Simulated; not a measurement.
# CO2 (CO2-V): phonons, part 3 of 3

Aim: for CO2 (CO2-V), 3 runs in a chain (phonons).

DFT PBE+D3(BJ), scalar-relativistic, plane waves, PAW. Earlier steps stand in the parts before.

## (4) Zone-centre phonons at 0 GPa

It takes the final geometry of an earlier run.

input.yaml

```yaml
crystal:
  lattice:
    - [-1.9680657643, 1.9680657643, 2.9863611855]
    - [1.9680657643, -1.9680657643, 2.9863611855]
    - [1.9680657643, 1.9680657643, -2.9863611855]
  atoms:
    - { symbol: C, position: [0.0, 0.0, 0.0] }
    - { symbol: C, position: [0.75, 0.25, 0.5] }
    - { symbol: O, position: [0.375, 0.2921273737, 0.4171273737] }
    - { symbol: O, position: [0.7078726263, 0.125, 1.0828726263] }
    - { symbol: O, position: [0.875, 0.9578726263, 0.5828726263] }
    - { symbol: O, position: [0.0421273737, 0.625, -0.0828726263] }
scf:
  occupations: { method: fixed }
output: {}
hamiltonian:
  xc: pbe
  dispersion: d3bj
basis:
  ecutwfc: 600
kpoints:
  mp_grid: { grid: [8, 8, 8] }
phonons:
  method: dfpt
  dielectric: true
  eigenvectors: false
  rigid_motions: translations
```

Started as:

```sh
dft run input.yaml --threads 4 --pin off --max-ram 10240MiB --backend cpu --events-out ev --progress --plain --runs-dir out
```

Log:

```text
Warning: RAYON_NUM_THREADS=4 ignored (pool sized by the plan → 4); use --threads N
Engine: dft, x86_64-unknown-linux-gnu
Pseudopotentials: kind: paw
Pseudopotential: C, paw, valence charge 4, recommended cutoff 420 eV (normal), C.paw
Pseudopotential: O, paw, valence charge 6, recommended cutoff 420 eV (normal), O.paw
Functional definition: PBE
  parameter kappa = 0.804
  parameter beta = 0.06672455060314922
  exchange = pbe_x(kappa = kappa, mu = beta*pi^2/3)
  correlation = pbe_c(beta = beta)
Crystal: 6 atoms, lattice volume = 46.268 Å³
Basis set: ecut = 600 eV, 1547 PW (Γ), exchange–correlation on 72×72×72 points (8 copies of the dense FFT grid, shifted against one another)
Bands: 22, of which v1, the nominal top of the filled ones, is band 16 counted from 1 (15 counted from 0)
Symmetry: 8 space group operations
k-points: 260 of 512 (irreducible under 1 space group operation, time reversal used)
Non-local potential: C, projectors of the file, l = 0: 2, l = 1: 2, l = 2: 1
Non-local potential: O, projectors of the file, l = 0: 2, l = 1: 2, l = 2: 1
PAW form: soft (Blöchl's): semilocal exchange-correlation on the pseudo side does not see the compensation charge
PAW one-centre angular grid: C, 110 points (default); XC on 64 Gauss nodes
PAW one-centre angular grid: O, 110 points (default); XC on 64 Gauss nodes
Initial density: superposition of atomic densities (neutral atoms: chi_scale 0, normalization atom), corrected by the library's trained network
Initial wavefunctions: pseudopotential atomic-orbital guess
Functional: x = pbe(κ = 0.804, μ = 0.2195149727645171), c = pbe(β = 0.06672455060314922)
SCF iter   1: F=—  HF=-2767.542881 eV  |F-HF|=—  |Δ(HF+E_count)|=         —  Δρ=5.89e-3  dr2=9.54e-3  ethr=1.77e-3  ⟨swp⟩=5.2  Hψ=22275  notcnv=0  defer=1006
preconditioner: auto → none  [insulator: Δε(μ)=7.789 eV  Ē_g=19.044 eV  n_scr=14 (ndim 8)  ℏωp=30.9 eV  f_vac=0.034  ε∞_Penn≈3.6]
SCF iter   2: F=—  HF=-2767.542936 eV  |F-HF|=—  |Δ(HF+E_count)|=   5.50e-5  Δρ=2.90e-3  dr2=1.46e-3  ethr=2.98e-5  ⟨swp⟩=2.1  Hψ=11435  notcnv=0  defer=1038
SCF iter   3: F=—  HF=-2767.543029 eV  |F-HF|=—  |Δ(HF+E_count)|=   9.30e-5  Δρ=1.33e-3  dr2=1.64e-4  ethr=4.57e-6  ⟨swp⟩=2.0  Hψ=8844  notcnv=0  defer=1038
SCF iter   4: F=—  HF=-2767.543311 eV  |F-HF|=—  |Δ(HF+E_count)|=   2.82e-4  Δρ=2.80e-4  dr2=8.19e-6  ethr=5.13e-7  ⟨swp⟩=3.0  Hψ=10248  notcnv=0  defer=623
SCF iter   5: F=—  HF=-2767.543327 eV  |F-HF|=—  |Δ(HF+E_count)|=   1.63e-5  Δρ=2.97e-5  dr2=1.18e-7  ethr=2.56e-8  ⟨swp⟩=2.5  Hψ=9260  notcnv=0  defer=518
SCF iter   6: F=—  HF=-2767.543328 eV  |F-HF|=—  |Δ(HF+E_count)|=   5.49e-7  Δρ=2.72e-6  dr2=1.08e-9  ethr=3.69e-10  ⟨swp⟩=2.0  Hψ=9341  notcnv=0  defer=518
SCF iter   7: F=-2767.543328 eV  HF=-2767.543328 eV  |F-HF|=1.32e-11  |Δ(HF+E_count)|=   2.22e-9  Δρ=4.67e-7  dr2=3.09e-11  ethr=1.00e-12  ⟨swp⟩=13.0  Hψ=37473  notcnv=0
SCF 1 converged in 7 iterations: F = -2767.543328 eV  dr2 = 3.09e-11
NSCF: frozen V_eff on 3 k-points
DFPT response loops at Γ: preconditioner auto → none (the input reference at scf.mixing.eps_inf says where Resta's filter doesn't serve); β = 0.50; Broyden in place of MSR1
SCF converged after 7 iterations
Free energy (F): -2767.543328 eV
Harris-Foulkes:  -2767.543328 eV  (|F-HF|=1.32e-11)
Internal energy: -2767.543328 eV  (E = F + TS)
E sigma→0 (E₀):  -2767.543328 eV
Fermi energy:    5.176356 eV
--- Per-component energies (eV) ---
  E_band       = -109.677818
  E_kinetic    = 882.609792
  E_local      = -1748.808411  (includes V_loc(G=0)·N_el)
  E_nonlocal   = 244.823941
  E_hartree    = 580.388489
  E_xc         = -387.753231
  E_vxc        = -491.484191  (∫ρ·V_xc dr)
  E_paw        = -831.962649  (= ΣΔE_a)
  E_vpaw       = -157.598339  (= ΣTr[D̂ρ^β])
  E_aug_tail   = 0.002497  (compensation charges beyond the density's cutoff)
  E_ewald      = -1506.231478
  E_disp       = -0.612277  (pairwise vdW)
  E_smearing   = -0.000000  (= −TS)
  E_closure    = 0.000000  (closes the sum)
  Σ components = -2767.543328   (vs F -2767.543328, Δ=0.00e0)
--- Band table (eV; the first three rows and the last of 260) ---
  k-point 0: bands = ["-18.8275", "-13.7252", "-13.7252", "-13.0385", "-9.3291", "-4.4506", "-4.4506", "-3.1490", "0.6630", "1.4756", "2.7517", "3.9412", "3.9412", "4.3353", "4.3353", "4.7806", "12.9128", "14.4510", "14.5458", "14.5458", "17.4936", "17.9675"]
  k-point 1: bands = ["-18.6889", "-14.0913", "-13.7585", "-13.1222", "-8.9626", "-4.6595", "-4.2432", "-2.9694", "0.5022", "1.7374", "2.8610", "3.7346", "4.0688", "4.1152", "4.2379", "4.6271", "13.0583", "14.5132", "14.7157", "14.8024", "17.4611", "17.8840"]
  k-point 2: bands = ["-18.2838", "-14.9161", "-13.8259", "-13.3474", "-8.1241", "-5.1131", "-3.7039", "-2.6208", "0.1836", "2.2503", "2.6947", "3.0855", "4.0106", "4.0330", "4.3990", "4.5708", "13.3218", "14.4423", "15.2052", "15.2649", "17.2502", "18.0119"]
  k-point 259: bands = ["-16.7924", "-16.7924", "-13.9977", "-13.9977", "-5.3132", "-5.3132", "-3.1586", "-3.1586", "1.8801", "1.8801", "2.0752", "2.0752", "2.3352", "2.3352", "5.1740", "5.1740", "14.1282", "14.1282", "15.9276", "15.9276", "16.6144", "16.6144"]
--- Phonons (Γ-DFPT): 5 representative perturbations + reference, on 260 of 512 k-points (Σ response iterations 16) ---
  k mesh reduced under 1 symmetry operation, with k and −k counted as one. Each operation leaves every solved perturbation unchanged. A smaller set is not considered because the run solves the response to a homogeneous field
  ASR residual: 1.297e-4 → 0.000e0 eV/Å²; symmetrization residual: 2.990e-6 eV/Å²
  pairwise dispersion correction: d3bj (s6 = 1.0, s8 = 0.7875, a1 = 0.4289, a2_bohr = 4.4407), with the weights of each atom's references fixed at the reference crystal's, and the forces and stress that the weights' published response gives there kept as a pressure on the atom's counted neighbours (hamiltonian.dispersion)
  ASR residual per site (eV/Å²): 1.30e-4 1.30e-4 8.92e-5 8.92e-5 8.92e-5 8.92e-5
  Γ frequencies (cm⁻¹): 0.00 0.00 0.00 343.55 343.55 530.83 635.22 675.54 781.08 829.45 829.45 853.61 853.61 864.90 1040.28 1040.28 1055.37 1076.30
  ε∞ (high-frequency dielectric tensor):
        3.208346     0.000000    -0.000000
        0.000000     3.208346     0.000000
        0.000000    -0.000000     3.190715
  ε⁰ (static dielectric tensor: ions relaxed, cell fixed):
        6.530393     0.000000    -0.000000
        0.000000     6.530393    -0.000000
       -0.000000    -0.000000     6.633633
  ε⁰ − ε∞ (ionic part):
        3.322047     0.000000    -0.000000
        0.000000     3.322047    -0.000000
       -0.000000    -0.000000     3.442919
  softest optical mode at Γ: 343.55 cm⁻¹; the repairs (sum rule, projections) moved no ω² at Γ by more than (2.13 cm⁻¹)²
  Born effective charges Z* (e; rows j = field, columns β = displacement):
    site 0:
         2.90930   -0.77329   -0.00000
         0.77329    2.90930    0.00000
         0.00000   -0.00000    2.83981
    site 1:
         2.90930    0.77329    0.00000
        -0.77329    2.90930    0.00000
         0.00000   -0.00000    2.83981
    site 2:
        -0.92645    0.00000   -0.00000
        -0.00000   -1.98285   -0.85951
         0.00000   -0.73358   -1.41990
    site 3:
        -1.98285   -0.00000    0.85951
        -0.00000   -0.92645    0.00000
         0.73358   -0.00000   -1.41990
    site 4:
        -0.92645    0.00000    0.00000
        -0.00000   -1.98285    0.85951
         0.00000    0.73358   -1.41990
    site 5:
        -1.98285    0.00000   -0.85951
        -0.00000   -0.92645    0.00000
        -0.73358   -0.00000   -1.41990
  Z* charge neutrality: 1.524e-5 e pre-enforcement
  k-mesh period / interband length: 32.7 Å / 1.07 Å = 30.38 at k = (0.0000, 0.0000, 0.0000), direct gap 8.132 eV — 14 or more, which is no proof of convergence
  optical modes at Γ without the LO–TO term, one row a degenerate level:
      ω (cm⁻¹)  modes    IR ((D/Å)²/amu)
        343.55      2             0.4971
        530.83      1             0.0000
        635.22      1             0.0000
        675.54      1            15.8897
        781.08      1             0.0000
        829.45      2            83.7107
        853.61      2             5.0203
        864.90      1            29.8241
       1040.28      2            12.2877
       1055.37      1             0.0000
       1076.30      1             0.0000
  optical modes at Γ + LO–TO along q̂ = [1.0000, 0.0000, 0.0000]:
      ω (cm⁻¹)  modes    IR ((D/Å)²/amu)
        343.55      1             0.2486
        345.90      1             0.0509
        530.83      1             0.0000
        635.22      1             0.0000
        675.54      1            15.8897
        781.08      1             0.0000
        829.45      1            41.8554
        852.15      1             0.0111
        853.61      1             2.5102
        864.90      1            29.8241
        999.75      1             3.5494
       1040.28      1             6.1438
       1055.37      1             0.0000
       1076.30      1             0.0000
       1225.08      1            47.1465
  optical modes at Γ + LO–TO along q̂ = [0.0000, 1.0000, 0.0000]:
      ω (cm⁻¹)  modes    IR ((D/Å)²/amu)
        343.55      1             0.2486
        345.90      1             0.0509
        530.83      1             0.0000
        635.22      1             0.0000
        675.54      1            15.8897
        781.08      1             0.0000
        829.45      1            41.8554
        852.15      1             0.0111
        853.61      1             2.5102
        864.90      1            29.8241
        999.75      1             3.5494
       1040.28      1             6.1438
       1055.37      1             0.0000
       1076.30      1             0.0000
       1225.08      1            47.1465
  optical modes at Γ + LO–TO along q̂ = [0.0000, 0.0000, 1.0000]:
      ω (cm⁻¹)  modes    IR ((D/Å)²/amu)
        343.55      2             0.4971
        530.83      1             0.0000
        635.22      1             0.0000
        729.95      1             1.4254
        781.08      1             0.0000
        829.45      2            83.7107
        853.61      2             5.0203
       1040.28      2            12.2877
       1055.37      1             0.0000
       1076.30      1             0.0000
       1154.13      1            44.2884
```

Wall time 2 min (4 threads of Intel Xeon Platinum 8259CL at 2.50GHz (Skylake/Cascade Lake), shared host); peak memory 1.9 GiB.

Optical levels at the zone centre, without the three acoustic modes and without the macroscopic field of LO modes (i: imaginary):

```csv
cm⁻¹,modes,IR intensity ((D/Å)²/amu)
344,2,0.50
531,1,0.00
635,1,0.00
676,1,15.89
781,1,0.00
829,2,83.71
854,2,5.02
865,1,29.82
1040,2,12.29
1055,1,0.00
1076,1,0.00
```

Diagonal Born charges in e, distinct sites:

```csv
atom,Z*xx,Z*yy,Z*zz,mean
C1,2.91,2.91,2.84,2.89
O3,-0.93,-1.98,-1.42,-1.44
```

Each polar mode adds Δε = (4.92064×10⁷/V)·S/ν² along z (S its oscillator strength in e²/amu, ν in cm⁻¹, V = 46.27 Å³):

```csv
ν (cm⁻¹),S_zz,Δε
675.5,0.6887,1.61
864.9,1.2927,1.84
```

The sum is 3.44; with ε∞,zz = 3.19 that makes 6.63, and the run's static tensor has 6.63.

For a wave vector along z the longitudinal modes lie at 730, 1154 cm⁻¹. The Lyddane–Sachs–Teller product Π(ν_LO/ν_TO)² = 2.08 matches ε0/ε∞ = 2.08.

## (5) Summary of results

This closing draws on all 3 parts.

```
                                          quantity               value
optical modes at Γ (without the LO field) (step 2)    386 to 1134 cm⁻¹
                     ε∞, principal values (step 2)    3.26, 3.26, 3.27
                    ε0 with the ions free (step 2)       6.0, 6.0, 6.3
                        mean Born charges (step 2)  C +2.81, O -1.41 e
                   LO modes for q along z (step 2)      761, 1233 cm⁻¹
optical modes at Γ (without the LO field) (step 3)    367 to 1108 cm⁻¹
                     ε∞, principal values (step 3)    3.23, 3.24, 3.24
                    ε0 with the ions free (step 3)       6.1, 6.1, 6.4
                        mean Born charges (step 3)  C +2.84, O -1.42 e
                   LO modes for q along z (step 3)      748, 1200 cm⁻¹
optical modes at Γ (without the LO field) (step 4)    344 to 1076 cm⁻¹
                     ε∞, principal values (step 4)    3.19, 3.21, 3.21
                    ε0 with the ions free (step 4)       6.5, 6.5, 6.6
                        mean Born charges (step 4)  C +2.89, O -1.44 e
                   LO modes for q along z (step 4)      730, 1154 cm⁻¹
```

What this shows: No zone-centre mode (step 2) is imaginary. That tests stability at Γ alone. All optical modes at Γ (step 3) are real. All optical modes at Γ (step 4) are real. 
